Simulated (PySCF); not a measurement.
# C2H6OSSi: core binding energies at several levels of theory, part 2 of 4

PySCF 2.14.0. Atoms count from 0.

### Step 5. Core-electron binding energies: PBE0, X2C

Job settings and geometry (Å):

```
{"job": {"kind": "xps", "xc": "PBE0"}, "charge": 0, "multiplicity": 1}
C     -1.930622    -0.095018     0.326452
C     -1.404867     0.267060    -0.847533
S      0.194122     0.949840    -1.150552
Si     1.353499     0.015885     0.413361
O      2.947717     0.116696    -0.028897
H     -1.406327     0.024985     1.278847
H     -2.934805    -0.524628     0.365389
H     -1.988148     0.160778    -1.768477
H      1.264848     0.725433     1.716069
H      0.842175    -1.381084     0.542985
H      3.186184    -0.279002    -0.872755
```

With the program's defaults for keys left out, this is: delta-SCF UKS PBE0, pcX-2 on the ionised atom, pcseg-1 elsewhere, spin-free X2C.

Log:

```text
ground state, core basis on atom 0 (C), 139 functions
  cycle   1  E = -843.79688099  |g| = 6.60e-01
  cycle   2  E = -843.67585967  |g| = 1.03e+00
  cycle   3  E = -843.88313046  |g| = 8.85e-02
  cycle   4  E = -843.88493181  |g| = 3.11e-02
  cycle   5  E = -843.88520405  |g| = 1.03e-02
  cycle   6  E = -843.88522921  |g| = 4.21e-03
  cycle   7  E = -843.88523334  |g| = 6.25e-04
  cycle   8  E = -843.88523585  |g| = 2.83e-04
  E(ground) = -843.88492247 Eh
hole in C 1s of atom 0
  cycle   1  E = -832.65244378  |g| = 1.51e+00
  cycle   2  E = -831.87455274  |g| = 1.82e+00
  cycle   3  E = -833.11830973  |g| = 4.31e-01
  cycle   4  E = -833.17473971  |g| = 3.04e-01
  cycle   5  E = -833.23017233  |g| = 6.22e-02
  cycle   6  E = -833.23183043  |g| = 1.82e-02
  cycle   7  E = -833.23206118  |g| = 3.56e-03
  cycle   8  E = -833.23208303  |g| = 2.01e-03
  cycle   9  E = -833.23209084  |g| = 1.57e-03
  cycle  10  E = -833.23209452  |g| = 6.28e-04
  cycle  11  E = -833.23209391  |g| = 1.86e-04
  E(ion) = -833.23182142 Eh   <S^2> = 0.7757   hole on atom = 1.000   binding energy = 289.886 eV
ground state, core basis on atom 1 (C), 139 functions
  cycle   1  E = -843.88642957  |g| = 5.98e-02
  cycle   2  E = -843.88625898  |g| = 3.23e-02
  cycle   3  E = -843.88624310  |g| = 3.30e-02
  cycle   4  E = -843.88652448  |g| = 1.76e-03
  cycle   5  E = -843.88652466  |g| = 3.09e-04
  E(ground) = -843.88621239 Eh
hole in C 1s of atom 1
  cycle   1  E = -832.61749929  |g| = 1.52e+00
  cycle   2  E = -831.64391427  |g| = 1.98e+00
  cycle   3  E = -833.11651924  |g| = 4.01e-01
  cycle   4  E = -833.16919890  |g| = 2.48e-01
  cycle   5  E = -833.19223995  |g| = 7.50e-02
  cycle   6  E = -833.19469127  |g| = 1.18e-02
  cycle   7  E = -833.19485459  |g| = 5.69e-03
  cycle   8  E = -833.19495398  |g| = 4.53e-03
  cycle   9  E = -833.19502034  |g| = 2.80e-03
  cycle  10  E = -833.19506390  |g| = 1.45e-03
  cycle  11  E = -833.19506856  |g| = 3.89e-04
  E(ion) = -833.19479488 Eh   <S^2> = 0.8009   hole on atom = 1.000   binding energy = 290.928 eV
ground state, core basis on atom 2 (S), 150 functions
  cycle   1  E = -844.02070877  |g| = 2.77e-01
  cycle   2  E = -844.02078141  |g| = 3.18e-02
  cycle   3  E = -844.02073524  |g| = 2.80e-02
  cycle   4  E = -844.02089499  |g| = 7.37e-03
  cycle   5  E = -844.02090732  |g| = 1.58e-03
  cycle   6  E = -844.02090808  |g| = 3.77e-04
  E(ground) = -844.02073652 Eh
hole in S 1s of atom 2
  cycle   1  E = -751.88328170  |g| = 5.13e+00
  cycle   2  E = -752.21402794  |g| = 2.11e+00
  cycle   3  E = -752.60318110  |g| = 9.59e-01
  cycle   4  E = -753.02060919  |g| = 3.64e-01
  cycle   5  E = -753.08370943  |g| = 1.58e-01
  cycle   6  E = -753.09500313  |g| = 3.55e-02
  cycle   7  E = -753.09558919  |g| = 1.17e-02
  cycle   8  E = -753.09565826  |g| = 2.32e-03
  cycle   9  E = -753.09566049  |g| = 6.13e-04
  cycle  10  E = -753.09566070  |g| = 1.67e-04
  E(ion) = -753.09552084 Eh   <S^2> = 0.7516   hole on atom = 1.000   binding energy = 2474.201 eV
hole in S 2p of atom 2
  cycle   1  E = -837.36724887  |g| = 1.52e+00
  cycle   2  E = -837.28645494  |g| = 1.23e+00
  cycle   3  E = -837.73567761  |g| = 3.47e-01
  cycle   4  E = -837.79104748  |g| = 1.59e-01
  cycle   5  E = -837.80249990  |g| = 5.15e-02
  cycle   6  E = -837.80377979  |g| = 1.25e-02
  cycle   7  E = -837.80386071  |g| = 1.72e-03
  cycle   8  E = -837.80386188  |g| = 1.45e-03
  cycle   9  E = -837.80386218  |g| = 2.43e-04
  E(ion) = -837.80370042 Eh   <S^2> = 0.7532   hole on atom = 1.001   binding energy = 169.174 eV
  2p3/2 = 168.675 eV   2p1/2 = 169.896 eV
ground state, core basis on atom 3 (Si), 150 functions
  cycle   1  E = -843.95850835  |g| = 2.11e-01
  cycle   2  E = -843.95857278  |g| = 3.81e-02
  cycle   3  E = -843.95849677  |g| = 3.56e-02
  cycle   4  E = -843.95879138  |g| = 1.12e-02
  cycle   5  E = -843.95882486  |g| = 1.36e-03
  cycle   6  E = -843.95882413  |g| = 8.85e-05
  E(ground) = -843.95860778 Eh
hole in Si 1s of atom 3
  cycle   1  E = -775.05954306  |g| = 4.38e+00
  cycle   2  E = -775.12538382  |g| = 2.07e+00
  cycle   3  E = -775.71555255  |g| = 8.10e-01
  cycle   4  E = -776.08437136  |g| = 2.88e-01
  cycle   5  E = -776.12582497  |g| = 1.33e-01
  cycle   6  E = -776.13473841  |g| = 3.28e-02
  cycle   7  E = -776.13526201  |g| = 8.54e-03
  cycle   8  E = -776.13528892  |g| = 3.67e-03
  cycle   9  E = -776.13529457  |g| = 6.89e-04
  cycle  10  E = -776.13529466  |g| = 2.26e-04
  E(ion) = -776.13512328 Eh   <S^2> = 0.7519   hole on atom = 1.000   binding energy = 1845.571 eV
hole in Si 2p of atom 3
  cycle   1  E = -839.67341693  |g| = 1.23e+00
  cycle   2  E = -839.53058717  |g| = 1.09e+00
  cycle   3  E = -839.94200153  |g| = 3.02e-01
  cycle   4  E = -839.99636523  |g| = 9.36e-02
  cycle   5  E = -839.99946773  |g| = 5.95e-02
  cycle   6  E = -840.00133194  |g| = 8.52e-03
  cycle   7  E = -840.00136665  |g| = 2.77e-03
  cycle   8  E = -840.00137013  |g| = 1.16e-03
  cycle   9  E = -840.00137092  |g| = 3.30e-04
  E(ion) = -840.00117890 Eh   <S^2> = 0.7532   hole on atom = 1.002   binding energy = 107.687 eV
  2p3/2 = 107.443 eV   2p1/2 = 108.061 eV
ground state, core basis on atom 4 (O), 139 functions
  cycle   1  E = -843.91559515  |g| = 9.07e-02
  cycle   2  E = -843.91551300  |g| = 3.33e-02
  cycle   3  E = -843.91544841  |g| = 3.93e-02
  cycle   4  E = -843.91570745  |g| = 2.01e-03
  cycle   5  E = -843.91570953  |g| = 4.92e-04
  E(ground) = -843.91552500 Eh
hole in O 1s of atom 4
  cycle   1  E = -823.32686685  |g| = 2.23e+00
  cycle   2  E = -821.89656504  |g| = 2.39e+00
  cycle   3  E = -823.90022319  |g| = 6.38e-01
  cycle   4  E = -824.09320613  |g| = 2.83e-01
  cycle   5  E = -824.13624844  |g| = 8.96e-02
  cycle   6  E = -824.13986401  |g| = 3.45e-02
  cycle   7  E = -824.14041963  |g| = 1.19e-02
  cycle   8  E = -824.14049037  |g| = 3.79e-03
  cycle   9  E = -824.14049787  |g| = 8.96e-04
  cycle  10  E = -824.14049892  |g| = 3.75e-04
  E(ion) = -824.14028101 Eh   <S^2> = 0.7580   hole on atom = 1.000   binding energy = 538.112 eV
```

Run time: 42 s. Hardware: 1 thread of Arm Neoverse V2, shared host; peak memory 0.57 GiB.

The holes in one table. −ε is the ground-state orbital energy:

```
       hole  stands for                  environment  ΔSCF (eV; 2p as the shell's mean)  −ε (eV)   ⟨S²⟩
  C1s on C0          C0         terminal =CH2 carbon                             289.89    278.7  0.776
  C1s on C1          C1                    alkene CH                             290.93    279.7  0.801
  S1s on S2          S2       sulfur bonded to C, Si                            2474.20   2429.9  0.752
  S2p on S2          S2       sulfur bonded to C, Si                             169.08    161.6  0.753
Si1s on Si3         Si3  silicon bonded to O, S, 2 H                            1845.57   1807.8  0.752
Si2p on Si3         Si3  silicon bonded to O, S, 2 H                             107.65    100.6  0.753
  O1s on O4          O4       oxygen bonded to Si, H                             538.11    523.4  0.758
```

With the spin-orbit splitting: S2 2p3/2 168.68, 2p1/2 169.90 eV; Si3 2p3/2 107.44, 2p1/2 108.06 eV. The table gives each 2p level as the mean over the whole 2p shell (two parts 2p3/2, one part 2p1/2), which differs a little from the single hole in the log.

### Step 6. X-ray photoelectron lines: PBE, X2C

The job, as its differences from that of step 5:

```diff
@@ -1,2 +1,2 @@
-{"job": {"kind": "xps", "xc": "PBE0"}, "charge": 0, "multiplicity": 1}
+{"job": {"kind": "xps", "xc": "PBE"}, "charge": 0, "multiplicity": 1}
 C     -1.930622    -0.095018     0.326452
```

Method: delta-SCF UKS PBE, pcX-2 on the ionised atom, pcseg-1 elsewhere, spin-free X2C.

Log:

```text
ground state, core basis on atom 0 (C), 139 functions
  cycle   1  E = -843.69164775  |g| = 7.98e-01
  cycle   2  E = -843.17181835  |g| = 1.76e+00
  cycle   3  E = -843.81069674  |g| = 2.08e-01
  cycle   4  E = -843.82104481  |g| = 8.90e-02
  cycle   5  E = -843.82295570  |g| = 4.16e-02
  cycle   6  E = -843.82337624  |g| = 1.54e-02
  cycle   7  E = -843.82343425  |g| = 4.50e-03
  cycle   8  E = -843.82344018  |g| = 1.14e-03
  cycle   9  E = -843.82344215  |g| = 3.51e-04
  E(ground) = -843.82305141 Eh
hole in C 1s of atom 0
  cycle   1  E = -832.60694148  |g| = 1.52e+00
  cycle   2  E = -830.92479828  |g| = 2.27e+00
  cycle   3  E = -832.91818793  |g| = 6.52e-01
  cycle   4  E = -832.96016018  |g| = 6.30e-01
  cycle   5  E = -833.18440197  |g| = 7.02e-02
  cycle   6  E = -833.18574849  |g| = 4.85e-02
  cycle   7  E = -833.18694210  |g| = 1.36e-02
  cycle   8  E = -833.18703385  |g| = 5.05e-03
  cycle   9  E = -833.18704735  |g| = 1.49e-03
  cycle  10  E = -833.18704946  |g| = 3.59e-04
  E(ion) = -833.18669888 Eh   <S^2> = 0.7679   hole on atom = 1.000   binding energy = 289.430 eV
ground state, core basis on atom 1 (C), 139 functions
  cycle   1  E = -843.82413106  |g| = 7.45e-02
  cycle   2  E = -843.82335235  |g| = 5.87e-02
  cycle   3  E = -843.82295576  |g| = 6.96e-02
  cycle   4  E = -843.82425463  |g| = 8.31e-03
  cycle   5  E = -843.82427710  |g| = 9.25e-04
  cycle   6  E = -843.82427764  |g| = 2.21e-04
  E(ground) = -843.82388088 Eh
hole in C 1s of atom 1
  cycle   1  E = -832.57241536  |g| = 1.53e+00
  cycle   2  E = -828.46112170  |g| = 3.00e+00
  cycle   3  E = -832.57057748  |g| = 1.07e+00
  cycle   4  E = -833.03798357  |g| = 5.14e-01
  cycle   5  E = -833.11123836  |g| = 2.62e-01
  cycle   6  E = -833.13475260  |g| = 1.46e-01
  cycle   7  E = -833.14953667  |g| = 3.21e-02
  cycle   8  E = -833.15004930  |g| = 1.09e-02
  cycle   9  E = -833.15013409  |g| = 2.42e-03
  cycle  10  E = -833.15013925  |g| = 9.76e-04
  cycle  11  E = -833.15014229  |g| = 7.37e-04
  cycle  12  E = -833.15014377  |g| = 2.75e-04
  E(ion) = -833.14977546 Eh   <S^2> = 0.7758   hole on atom = 1.000   binding energy = 290.457 eV
ground state, core basis on atom 2 (S), 150 functions
  cycle   1  E = -843.95946915  |g| = 3.54e-01
  cycle   2  E = -843.95949154  |g| = 4.77e-02
  cycle   3  E = -843.95923347  |g| = 4.90e-02
  cycle   4  E = -843.95969122  |g| = 1.59e-02
  cycle   5  E = -843.95975765  |g| = 3.00e-03
  cycle   6  E = -843.95976082  |g| = 5.13e-04
  cycle   7  E = -843.95975880  |g| = 2.24e-04
  E(ground) = -843.95953770 Eh
hole in S 1s of atom 2
  cycle   1  E = -751.86337187  |g| = 5.17e+00
  cycle   2  E = -750.93451496  |g| = 2.83e+00
  cycle   3  E = -749.54009237  |g| = 2.28e+00
  cycle   4  E = -752.97319313  |g| = 4.31e-01
  cycle   5  E = -752.98855519  |g| = 4.26e-01
  cycle   6  E = -753.07586134  |g| = 1.37e-01
  cycle   7  E = -753.08359361  |g| = 5.11e-02
  cycle   8  E = -753.08486960  |g| = 1.17e-02
  cycle   9  E = -753.08492602  |g| = 3.44e-03
  cycle  10  E = -753.08492990  |g| = 8.90e-04
  cycle  11  E = -753.08492981  |g| = 3.23e-04
  E(ion) = -753.08474803 Eh   <S^2> = 0.7512   hole on atom = 1.000   binding energy = 2472.829 eV
hole in S 2p of atom 2
  cycle   1  E = -837.31735153  |g| = 1.53e+00
  cycle   2  E = -836.42329601  |g| = 1.81e+00
  cycle   3  E = -837.42167937  |g| = 7.57e-01
  cycle   4  E = -837.69510689  |g| = 3.43e-01
  cycle   5  E = -837.74211873  |g| = 1.68e-01
  cycle   6  E = -837.75534689  |g| = 5.82e-02
  cycle   7  E = -837.75695233  |g| = 1.28e-02
  cycle   8  E = -837.75700619  |g| = 6.47e-03
  cycle   9  E = -837.75702707  |g| = 6.76e-04
  cycle  10  E = -837.75702748  |g| = 2.53e-04
  E(ion) = -837.75681244 Eh   <S^2> = 0.7519   hole on atom = 1.001   binding energy = 168.785 eV
  2p3/2 = 168.262 eV   2p1/2 = 169.497 eV
ground state, core basis on atom 3 (Si), 150 functions
  cycle   1  E = -843.89649903  |g| = 2.70e-01
  cycle   2  E = -843.89630322  |g| = 6.03e-02
  cycle   3  E = -843.89540977  |g| = 7.52e-02
  cycle   4  E = -843.89665321  |g| = 3.13e-02
  cycle   5  E = -843.89691666  |g| = 5.88e-03
  cycle   6  E = -843.89693050  |g| = 7.87e-04
  cycle   7  E = -843.89692728  |g| = 3.15e-04
  E(ground) = -843.89666421 Eh
hole in Si 1s of atom 3
  cycle   1  E = -775.03350708  |g| = 4.42e+00
  cycle   2  E = -773.21840217  |g| = 2.85e+00
  cycle   3  E = -766.23787875  |g| = 3.14e+00
  cycle   4  E = -775.41260992  |g| = 1.25e+00
  cycle   5  E = -776.03564948  |g| = 4.51e-01
  cycle   6  E = -776.10631606  |g| = 1.49e-01
  cycle   7  E = -776.11593909  |g| = 7.69e-02
  cycle   8  E = -776.11868817  |g| = 3.36e-02
  cycle   9  E = -776.11928530  |g| = 6.80e-03
  cycle  10  E = -776.11931385  |g| = 1.97e-03
  cycle  11  E = -776.11931541  |g| = 6.97e-04
  cycle  12  E = -776.11931495  |g| = 1.49e-04
  E(ion) = -776.11911002 Eh   <S^2> = 0.7515   hole on atom = 1.000   binding energy = 1844.321 eV
hole in Si 2p of atom 3
  cycle   1  E = -839.62275533  |g| = 1.23e+00
  cycle   2  E = -838.14889406  |g| = 1.83e+00
  cycle   3  E = -839.65117109  |g| = 6.55e-01
  cycle   4  E = -839.92973551  |g| = 2.26e-01
  cycle   5  E = -839.93488013  |g| = 2.06e-01
  cycle   6  E = -839.95333641  |g| = 4.69e-02
  cycle   7  E = -839.95428604  |g| = 1.94e-02
  cycle   8  E = -839.95451156  |g| = 6.81e-03
  cycle   9  E = -839.95453521  |g| = 2.85e-03
  cycle  10  E = -839.95453872  |g| = 7.30e-04
  cycle  11  E = -839.95453911  |g| = 1.10e-04
  E(ion) = -839.95430812 Eh   <S^2> = 0.7520   hole on atom = 1.002   binding energy = 107.277 eV
  2p3/2 = 107.023 eV   2p1/2 = 107.649 eV
ground state, core basis on atom 4 (O), 139 functions
  cycle   1  E = -843.85300807  |g| = 1.14e-01
  cycle   2  E = -843.85259579  |g| = 5.53e-02
  cycle   3  E = -843.85204019  |g| = 7.95e-02
  cycle   4  E = -843.85318024  |g| = 6.55e-03
  cycle   5  E = -843.85319129  |g| = 1.74e-03
  cycle   6  E = -843.85319294  |g| = 7.57e-04
  cycle   7  E = -843.85319403  |g| = 1.37e-04
  E(ground) = -843.85295658 Eh
hole in O 1s of atom 4
  cycle   1  E = -823.27234483  |g| = 2.24e+00
  cycle   2  E = -820.86871553  |g| = 2.79e+00
  cycle   3  E = -823.63016614  |g| = 8.69e-01
  cycle   4  E = -823.91382344  |g| = 5.29e-01
  cycle   5  E = -824.07144775  |g| = 1.75e-01
  cycle   6  E = -824.08682838  |g| = 6.16e-02
  cycle   7  E = -824.08897172  |g| = 2.13e-02
  cycle   8  E = -824.08919236  |g| = 9.25e-03
  cycle   9  E = -824.08923693  |g| = 3.78e-03
  cycle  10  E = -824.08924592  |g| = 7.98e-04
  cycle  11  E = -824.08924726  |g| = 1.25e-04
  E(ion) = -824.08899370 Eh   <S^2> = 0.7567   hole on atom = 1.000   binding energy = 537.805 eV
```

Wall time 22 s (1 thread of Arm Neoverse V2, shared host); peak memory 0.57 GiB.

Binding energies by hole, beside the orbital energy of the ground state; the difference holds orbital relaxation and, for a density functional, its self-interaction error:

```csv
hole,stands for,environment,ΔSCF (eV; 2p as the shell's mean),−ε (eV),⟨S²⟩
C1s on C0,C0,terminal =CH2 carbon,289.43,269.3,0.768
C1s on C1,C1,alkene CH,290.46,270.3,0.776
S1s on S2,S2,"sulfur bonded to C, Si",2472.83,2403.0,0.751
S2p on S2,S2,"sulfur bonded to C, Si",168.67,154.9,0.752
Si1s on Si3,Si3,"silicon bonded to O, S, 2 H",1844.32,1784.6,0.751
Si2p on Si3,Si3,"silicon bonded to O, S, 2 H",107.23,95.0,0.752
O1s on O4,O4,"oxygen bonded to Si, H",537.80,511.0,0.757
```

With the spin-orbit splitting: S2 2p3/2 168.26, 2p1/2 169.50 eV; Si3 2p3/2 107.02, 2p1/2 107.65 eV. The table gives each 2p level as the mean over the whole 2p shell (two parts 2p3/2, one part 2p1/2), which differs a little from the single hole in the log.

(Continued in part 3 of 4.)
